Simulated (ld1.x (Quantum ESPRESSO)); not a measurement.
# An ultrasoft potential for oxygen, from input to tests

Aim: build the potential from the settings below, then test how well it stands in for the atom: other configurations, scattering, ghost states and the plane-wave cutoff that it needs.

Method: ld1.x (Quantum ESPRESSO) 7.5, LDA (PW92), scalar-relativistic.

### 1 The atom and the settings

The settings as typed:

```json
{"element": "oxygen (O, Z = 8)", "type": "ultrasoft", "frozen core": "[He]", "valence charge": "6", "reference configuration": "2s2 2p4", "partial waves": "2s (bound): rcut 0.60, rcutus 0.80 bohr; 2s channel at -0.25 Ry: rcut 0.60, rcutus 0.80 bohr; 2p (bound): rcut 1.50, rcutus 1.95 bohr; 2p channel at 4.1 Ry: rcut 1.50, rcutus 1.95 bohr", "local potential": "all-electron potential smoothed inside 1.85 bohr (lloc = -1)", "core correction": "not asked for", "augmentation charge": "built from norm-conserving waves at rcut, not smoothed further"}
```

The nodes and maxima of the atom's own shells, from an earlier all-electron run, set the scale for the radii.

All-electron outer shells of the reference configuration (LDA (PW92), scalar-relativistic, ld1.x):

```json
{"shell": "1s", "level (eV)": "-510.87", "outermost node (bohr)": "–", "outermost maximum (bohr)": "0.13"}
{"shell": "2s", "level (eV)": "-23.75", "outermost node (bohr)": "0.28", "outermost maximum (bohr)": "0.88"}
{"shell": "2p", "level (eV)": "-9.20", "outermost node (bohr)": "–", "outermost maximum (bohr)": "0.82"}
```

### 2 Generating the potential

Contents of O.in:

```
 &input
   title='O', zed=8., rel=1, dft='PW', iswitch=3,
   config='[He] 2s2 2p4',
   nld=2, rlderiv=2.15, eminld=-4.0, emaxld=5.0, deld=0.02
 /
 &inputp
   pseudotype=3, tm=.true., lloc=-1, rcloc=1.85,
   nlcc=.false.,
   file_pseudopw='O.UPF', file_wfcaegen='ae.wfc', file_wfcncgen='nc.wfc', file_beta='beta', file_chi='chi', file_wfcusgen='us.wfc'
 /
4
2S  1  0   2.00   0.00  0.60  0.80  0.0
2S  1  0   0.00  -0.25  0.60  0.80  0.0
2P  2  1   4.00   0.00  1.50  1.95  0.0
2P  2  1   0.00   4.10  1.50  1.95  0.0
 &test
   configts(1)='2s2 2p4'
 /
```

Started as:

```console
$ ld1.x < O.in > O.out
```

What the program wrote to O.out (without the banner and most projector matrices):

```text
     Program LD1 v.7.5
     --------------------------- All-electron run ----------------------------

     O
     scalar relativistic calculation

     atomic number is  8.00
     dft =PW   lsd =0 sic =0 latt =0  beta=0.20 tr2=1.0E-14
     Exchange-correlation= PW
                           (   1   4   0   0   0   0   0)
     mesh =1095 r(mesh) =  99.04343 a.u. xmin = -7.00 dx = 0.01250
     1 Ry =  13.60569312 eV, c = 137.03599908

     n l     nl                  e(Ry)          e(Ha)          e(eV)
     1 0     1S 1( 2.00)       -37.5480       -18.7740      -510.8670
     2 0     2S 1( 2.00)        -1.7458        -0.8729       -23.7535
     2 1     2P 1( 4.00)        -0.6760        -0.3380        -9.1976

     final scf error:  1.3E-15 reached in  28 iterations

     Etot =    -149.052510 Ry,     -74.526255 Ha,   -2027.962713 eV

     Ekin =     148.546932 Ry,      74.273466 Ha,    2021.083973 eV
     Encl =    -354.760019 Ry,    -177.380009 Ha,   -4826.755947 eV
     Eh   =      72.705171 Ry,      36.352585 Ha,     989.204239 eV
     Exc  =     -15.544594 Ry,      -7.772297 Ha,    -211.494978 eV

     normalization and overlap integrals

     s(1S/1S) =  1.000000  <r> =   0.2007  <r2> =    0.0544  r(max) =   0.1298
     s(2S/2S) =  1.000000  <r> =   1.1472  <r2> =    1.6041  r(max) =   0.8786
     s(2P/2P) =  1.000000  <r> =   1.2642  <r2> =    2.1308  r(max) =   0.8151

     ------------------------ End of All-electron run ------------------------

     --------------------- Generating US pseudopotential ---------------------

      Generating local potential from pseudized AE potential:
      Matching radius rcloc =   1.8500

      Local pseudo, rcloc= 1.860 Estimated cut-off energy=     7.09 Ry

      Wfc   2S  rcut= 0.604  Using Troullier-Martins method
      Wfc-us  2S rcutus= 0.795  Estimated cut-off energy=    68.79 Ry

      Wfc   2S  rcut= 0.604  Using Troullier-Martins method
      Wfc-us  2S rcutus= 0.795  Estimated cut-off energy=    71.15 Ry

      Wfc   2P  rcut= 1.485  Using Troullier-Martins method
      Wfc-us  2P rcutus= 1.955  Estimated cut-off energy=    21.04 Ry

      Wfc   2P  rcut= 1.485  Using Troullier-Martins method
      Wfc-us  2P rcutus= 1.955  Estimated cut-off energy=    20.99 Ry

     ------------------- End of pseudopotential generation -------------------

     [... the all-electron block is printed once more ...]


     Computing logarithmic derivative in   2.14755
     Computing logarithmic derivative in   2.14755
     Computing the partial wave expansion
     R is outside the sphere for l=    0 j= 0.00
     R is outside the sphere for l=    0 j= 0.00
     R is outside the sphere for l=    1 j= 0.00
     R is outside the sphere for l=    1 j= 0.00

     ---------------------- Testing the pseudopotential ----------------------

     O
     scalar relativistic calculation

     atomic number is  8.00   valence charge is  6.00
     dft =PW   lsd =0 sic =0 latt =0  beta=0.20 tr2=1.0E-14
     mesh =1095 r(mesh) =  99.04343 xmin = -7.00 dx = 0.01250

     n l     nl             e AE (Ry)        e PS (Ry)    De AE-PS (Ry)
     1 0     2S   1( 2.00)       -1.74585       -1.94722        0.20137  !
     2 1     2P   1( 4.00)       -0.67601       -0.86807        0.19206  !

     eps = 6.8E-15  iter = 13

     Etot =    -149.052510 Ry,     -74.526255 Ha,   -2027.962713 eV
     Etotps =   -32.917405 Ry,     -16.458702 Ha,    -447.864110 eV

     Ekin =       9.417999 Ry,       4.708999 Ha,     128.138400 eV
     Encl =     -62.806185 Ry,     -31.403092 Ha,    -854.521678 eV
     Ehrt =      27.536516 Ry,      13.768258 Ha,     374.653391 eV
     Ecxc =      -6.388791 Ry,      -3.194395 Ha,     -86.923926 eV
     Epseu=      -0.676944 Ry,      -0.338472 Ha,      -9.210298 eV

     ---------------------- End of pseudopotential test ----------------------
```

Run time: 1.6 s. Hardware: 1 thread, shared host. This counts the later configuration tests of the new file too.

All-electron and pseudo partial waves u(r) = r·R(r), from the program's wave files:

```tsv
r (bohr)	2s AE	2s PS
0.098	-0.4219	0.1409
0.195	-0.2629	0.2816
0.292	0.0495	0.4229
0.390	0.3585	0.5630
0.488	0.6056	0.6937
0.585	0.7785	0.8054
0.682	0.8868	0.8907
0.780	0.9427	0.9427
0.878	0.9578	0.9578
0.975	0.9438	0.9438
1.072	0.9102	0.9102
1.170	0.8632	0.8632
1.268	0.8086	0.8086
1.365	0.7507	0.7507
1.463	0.6913	0.6913
1.560	0.6332	0.6332
1.658	0.5766	0.5766
1.755	0.5235	0.5235
1.852	0.4736	0.4736
1.950	0.4268	0.4268
2.047	0.3841	0.3841
2.145	0.3446	0.3446
2.242	0.3089	0.3089
2.340	0.2761	0.2761
2.438	0.2465	0.2465
2.535	0.2200	0.2200
```

### 3 Configuration tests

Contents of O.test.in:

```
 &input
   title='O', zed=8., rel=1, dft='PW', iswitch=2,
   config='[He] 2s2 2p4'
 /
 &test
   file_pseudo='O.UPF', nconf=10,
   configts(1)='2s2 2p4',
   configts(2)='2s2 2p3',
   configts(3)='2s2 2p2',
   configts(4)='2s2 2p1',
   configts(5)='2s2 2p3.5',
   configts(6)='2s0 2p6',
   configts(7)='2s1 2p5',
   configts(8)='2s1 2p4',
   configts(9)='2s2 2p4', lsdts(9)=1,
   configts(10)='2s2 2p3', lsdts(10)=1
 /
```

Started as:

```console
$ ld1.x < O.test.in > O.test.out
```

O.test.out, the pseudopotential blocks, each with the warnings that came before it:

```text
     ---------------------- Testing the pseudopotential ----------------------

     O
     scalar relativistic calculation

     atomic number is  8.00   valence charge is  6.00
     dft =PW   lsd =0 sic =0 latt =0  beta=0.20 tr2=1.0E-14
     mesh =1095 r(mesh) =  99.04343 xmin = -7.00 dx = 0.01250

     n l     nl             e AE (Ry)        e PS (Ry)    De AE-PS (Ry)
     1 0     2S   1( 2.00)       -1.74585       -1.94722        0.20137  !
     2 1     2P   1( 4.00)       -0.67601       -0.86807        0.19206  !

     eps = 6.8E-15  iter = 13

     Etot =    -149.052510 Ry,     -74.526255 Ha,   -2027.962713 eV
     Etotps =   -32.917405 Ry,     -16.458702 Ha,    -447.864110 eV

     Ekin =       9.417999 Ry,       4.708999 Ha,     128.138400 eV
     Encl =     -62.806185 Ry,     -31.403092 Ha,    -854.521678 eV
     Ehrt =      27.536516 Ry,      13.768258 Ha,     374.653391 eV
     Ecxc =      -6.388791 Ry,      -3.194395 Ha,     -86.923926 eV
     Epseu=      -0.676944 Ry,      -0.338472 Ha,      -9.210298 eV

     ---------------------- End of pseudopotential test ----------------------

     Warning: n=1, l=0 expected 0 nodes, found 1
     Warning: n=2, l=1 expected 0 nodes, found 1
     ---------------------- Testing the pseudopotential ----------------------

     O
     [...]
     n l     nl             e AE (Ry)        e PS (Ry)    De AE-PS (Ry)
     1 0     2S   1( 2.00)       -2.89585       -3.22916        0.33330  !
     2 1     2P   1( 3.00)       -1.80734       -2.10811        0.30077  !

     eps = 5.5E-15  iter =  9

     Etot =    -147.833561 Ry,     -73.916780 Ha,   -2011.378058 eV
     Etotps =   -31.446444 Ry,     -15.723222 Ha,    -427.850667 eV
     dEtot_ae =       1.218950 Ry
     dEtot_ps =       1.470961 Ry,   Delta E=      -0.252011 Ry

     [...]
     ---------------------- End of pseudopotential test ----------------------

     ---------------------- Testing the pseudopotential ----------------------

     O
     [...]
     n l     nl             e AE (Ry)        e PS (Ry)    De AE-PS (Ry)
     1 0     2S   1( 2.00)       -4.26460       -4.66734        0.40274  !
     2 1     2P   1( 2.00)       -3.18663       -3.49290        0.30628  !

     eps = 5.1E-15  iter =  9

     Etot =    -145.355710 Ry,     -72.677855 Ha,   -1977.665183 eV
     Etotps =   -28.653786 Ry,     -14.326893 Ha,    -389.854619 eV
     dEtot_ae =       3.696800 Ry
     dEtot_ps =       4.263619 Ry,   Delta E=      -0.566819 Ry

     [...]
     ---------------------- End of pseudopotential test ----------------------

     ---------------------- Testing the pseudopotential ----------------------

     O
     [...]
     n l     nl             e AE (Ry)        e PS (Ry)    De AE-PS (Ry)
     1 0     2S   1( 2.00)       -5.81439       -6.18875        0.37436  !
     2 1     2P   1( 1.00)       -4.78075       -4.94494        0.16418  !

     eps = 7.5E-15  iter = 13

     Etot =    -141.388937 Ry,     -70.694469 Ha,   -1923.694490 eV
     Etotps =   -24.438392 Ry,     -12.219196 Ha,    -332.501263 eV
     dEtot_ae =       7.663573 Ry
     dEtot_ps =       8.479013 Ry,   Delta E=      -0.815440 Ry

     [...]
     ---------------------- End of pseudopotential test ----------------------

     ---------------------- Testing the pseudopotential ----------------------

     O
     [...]
     n l     nl             e AE (Ry)        e PS (Ry)    De AE-PS (Ry)
     1 0     2S   1( 2.00)       -2.29006       -2.56147        0.27141  !
     2 1     2P   1( 3.50)       -1.20771       -1.46228        0.25457  !

     eps = 6.1E-15  iter = 11

     Etot =    -148.584619 Ry,     -74.292310 Ha,   -2021.596731 eV
     Etotps =   -32.337368 Ry,     -16.168684 Ha,    -439.972300 eV
     dEtot_ae =       0.467891 Ry
     dEtot_ps =       0.580037 Ry,   Delta E=      -0.112146 Ry

     [...]
     ---------------------- End of pseudopotential test ----------------------

     ---------------------- Testing the pseudopotential ----------------------

     O
     [...]
     n l     nl             e AE (Ry)        e PS (Ry)    De AE-PS (Ry)
     1 0     2S   1( 0.00)       -1.81156       -2.02722        0.21567  !
     2 1     2P   1( 6.00)       -0.73300       -0.94499        0.21199  !

     eps = 7.5E-15  iter = 12

     Etot =    -146.904108 Ry,     -73.452054 Ha,   -1998.732216 eV
     Etotps =   -30.755888 Ry,     -15.377944 Ha,    -418.455172 eV
     dEtot_ae =       2.148402 Ry
     dEtot_ps =       2.161517 Ry,   Delta E=      -0.013115 Ry

     [...]
     ---------------------- End of pseudopotential test ----------------------

     ---------------------- Testing the pseudopotential ----------------------

     O
     [...]
     n l     nl             e AE (Ry)        e PS (Ry)    De AE-PS (Ry)
     1 0     2S   1( 1.00)       -1.77955       -1.98762        0.20807  !
     2 1     2P   1( 5.00)       -0.70534       -0.90685        0.20151  !

     eps = 3.8E-15  iter = 14

     Etot =    -147.980489 Ry,     -73.990245 Ha,   -2013.377122 eV
     Etotps =   -31.837425 Ry,     -15.918713 Ha,    -433.170239 eV
     dEtot_ae =       1.072021 Ry
     dEtot_ps =       1.079980 Ry,   Delta E=      -0.007958 Ry

     [...]
     ---------------------- End of pseudopotential test ----------------------

     ---------------------- Testing the pseudopotential ----------------------

     O
     [...]
     n l     nl             e AE (Ry)        e PS (Ry)    De AE-PS (Ry)
     1 0     2S   1( 1.00)       -2.90617       -3.27819        0.37202  !
     2 1     2P   1( 4.00)       -1.81336       -2.15513        0.34176  !

     eps = 7.4E-15  iter =  8

     Etot =    -146.742899 Ry,     -73.371449 Ha,   -1996.538851 eV
     Etotps =   -30.324394 Ry,     -15.162197 Ha,    -412.584396 eV
     dEtot_ae =       2.309611 Ry
     dEtot_ps =       2.593011 Ry,   Delta E=      -0.283400 Ry

     [...]
     ---------------------- End of pseudopotential test ----------------------

     ---------------------- Testing the pseudopotential ----------------------

     O
     [...]
     n l     nl             e AE (Ry)        e PS (Ry)    De AE-PS (Ry)
     1 0     2S   1( 1.00)       -1.83396       -2.04914        0.21518  !
     2 1     2P   1( 3.00)       -0.76115       -0.96425        0.20310  !
     1 0     2S   2( 1.00)       -1.60666       -1.80486        0.19820  !
     2 1     2P   2( 1.00)       -0.54438       -0.73379        0.18941  !

     eps = 8.2E-15  iter = 21

     Etot =    -149.160770 Ry,     -74.580385 Ha,   -2029.435664 eV
     Etotps =   -33.031749 Ry,     -16.515874 Ha,    -449.419835 eV
     dEtot_ae =      -0.108260 Ry
     dEtot_ps =      -0.114344 Ry,   Delta E=       0.006084 Ry

     [...]
     ---------------------- End of pseudopotential test ----------------------

     ---------------------- Testing the pseudopotential ----------------------

     O
     [...]
     n l     nl             e AE (Ry)        e PS (Ry)    De AE-PS (Ry)
     1 0     2S   1( 1.00)       -3.02861       -3.39768        0.36907  !
     2 1     2P   1( 3.00)       -1.94261       -2.26702        0.32441  !
     1 0     2S   2( 1.00)       -2.61864       -2.95340        0.33476  !
     2 1     2P   2( 0.00)       -1.52891       -1.84627        0.31736  !

     eps = 3.1E-15  iter = 14

     Etot =    -148.139850 Ry,     -74.069925 Ha,   -2015.545345 eV
     Etotps =   -31.753648 Ry,     -15.876824 Ha,    -432.030388 eV
     dEtot_ae =       0.912660 Ry
     dEtot_ps =       1.163757 Ry,   Delta E=      -0.251097 Ry

     [...]
     ---------------------- End of pseudopotential test ----------------------
```

Energies count from the reference configuration 2s2 2p4; the error is all-electron less pseudo. Spin-polarised rows fill open shells by Hund's rule and count from the unpolarised reference. A star marks tests that logged a warning. The frozen-core shift comes from a second all-electron run, not shown, with the core orbitals held at their reference shape; it is that run's ΔE less the relaxed one.

| valence configuration | charge | ΔE all-electron (eV) | error AE − PS (meV) | frozen-core shift (meV) |
| --- | --- | --- | --- | --- |
| 2s2 2p3 * | +1 | 16.585 | -3429 | +0.1 |
| 2s2 2p2 | +2 | 50.298 | -7712 | +1.3 |
| 2s2 2p1 | +3 | 104.268 | -11095 | +7.3 |
| 2s2 2p3.5 | +0.5 | 6.366 | -1526 | 0.0 |
| 2s0 2p6 | 0 | 29.230 | -178 | +2.0 |
| 2s1 2p5 | 0 | 14.586 | -108 | +0.5 |
| 2s1 2p4 | +1 | 31.424 | -3856 | +0.7 |
| 2s2 2p4 (spin-polarised) | 0 | -1.473 | +83 | +1.6 |
| 2s2 2p3 (spin-polarised) | +1 | 12.417 | -3416 | +5.3 |

### 4 Does it scatter like the atom?

Taken from the files of the generation run. The phase is arctan(r·u′/u) with u = r·R, unwrapped, with energies in Ry. A pole is an energy at which the radial function vanishes at the test radius. The pseudo phase is shifted by a multiple of π to meet the all-electron one at the reference energy. Levels narrower than the energy grid can be missing from the poles. Left out: s, where the overlap operator is not positive , so their phases aren't trusted. The last column is the largest difference on the grid between −1 and +1 Ry.

| channel | radius (bohr) | reference (Ry) | poles AE | poles PS | window around the reference with phases within 0.05 rad (Ry) | largest difference near zero (rad) |
| --- | --- | --- | --- | --- | --- | --- |
| p | 2.15 | -0.68 | -0.26 | -0.29 | not even at the reference energy | 0.965 |

Phases (rad) along the scan:

```tsv
E (Ry)	p AE	p PS
-4.00	1.329	1.365
-3.52	1.310	1.351
-3.04	1.286	1.333
-2.56	1.252	1.305
-2.08	1.198	1.256
-1.60	1.093	1.134
-1.12	0.735	0.321
-0.64	-1.103	-1.405
-0.16	-1.622	-1.602
0.32	-1.774	-1.669
0.80	-1.884	-1.706
1.28	-2.014	-1.732
1.76	-2.221	-1.755
2.24	-2.642	-1.775
2.72	-3.415	-1.796
3.20	-4.030	-1.817
3.68	-4.317	-1.841
4.16	-4.463	-1.869
4.64	-4.551	-1.901
```

### 5 Cutoff and ghost test in a Bessel basis

This step uses the generator's waves and projectors in a separate script. Basis: spherical Bessel functions vanishing at 20 bohr, q² up to the cutoff; potential fixed at the reference.

Even at 400 Ry an occupied level stays 892 mRy from its reference, so no cutoffs are read; the levels have long settled, so the basis size isn't the cause: the level found isn't the valence state, or the test fails for this file. The basis also finds a p level at -2.38 Ry, below the valence levels, which may be a ghost. The overlap operator is not positive in s (lowest eigenvalue -19.036), so the test is not defined there. The ghost test is not conclusive.

### 6 Summary of results

| quantity | value |
| --- | --- |
| cutoffs | not determined |
| bound ghosts | not determined |
| largest miss of a reference level | 2740 meV (2s) |
| largest test error (AE − PS), unpolarised tests | -11095 meV, for 2s2 2p1 |
| largest phase difference near zero energy, channels read | 0.965 rad |
| lowest eigenvalue of the overlap (Bessel basis) | -19.036 (s) |

The overlap operator is not positive definite in s, so a plane-wave run would break down once the basis is large enough. Already in the reference configuration the 2s level is off by 2740 meV. The worst unpolarised test, 2s2 2p1, is off by 11095 meV on 104.3 eV; by total energies transferability rates as poor. That test lies far up in energy; among those under 40 eV, nearer to bonding, the largest error is 3856 meV. Freezing the core alone would shift it much less, so the error comes from the pseudisation. Even at 400 Ry an occupied level stays 892 mRy from its reference, so no cutoffs are read; the levels have long settled, so the basis size isn't the cause: the level found isn't the valence state, or the test fails for this file. The basis also finds a p level at -2.38 Ry, below the valence levels, which may be a ghost. Ghosts could not be judged. Near zero energy the largest phase difference among the channels read is 0.96 rad, in the p channel.
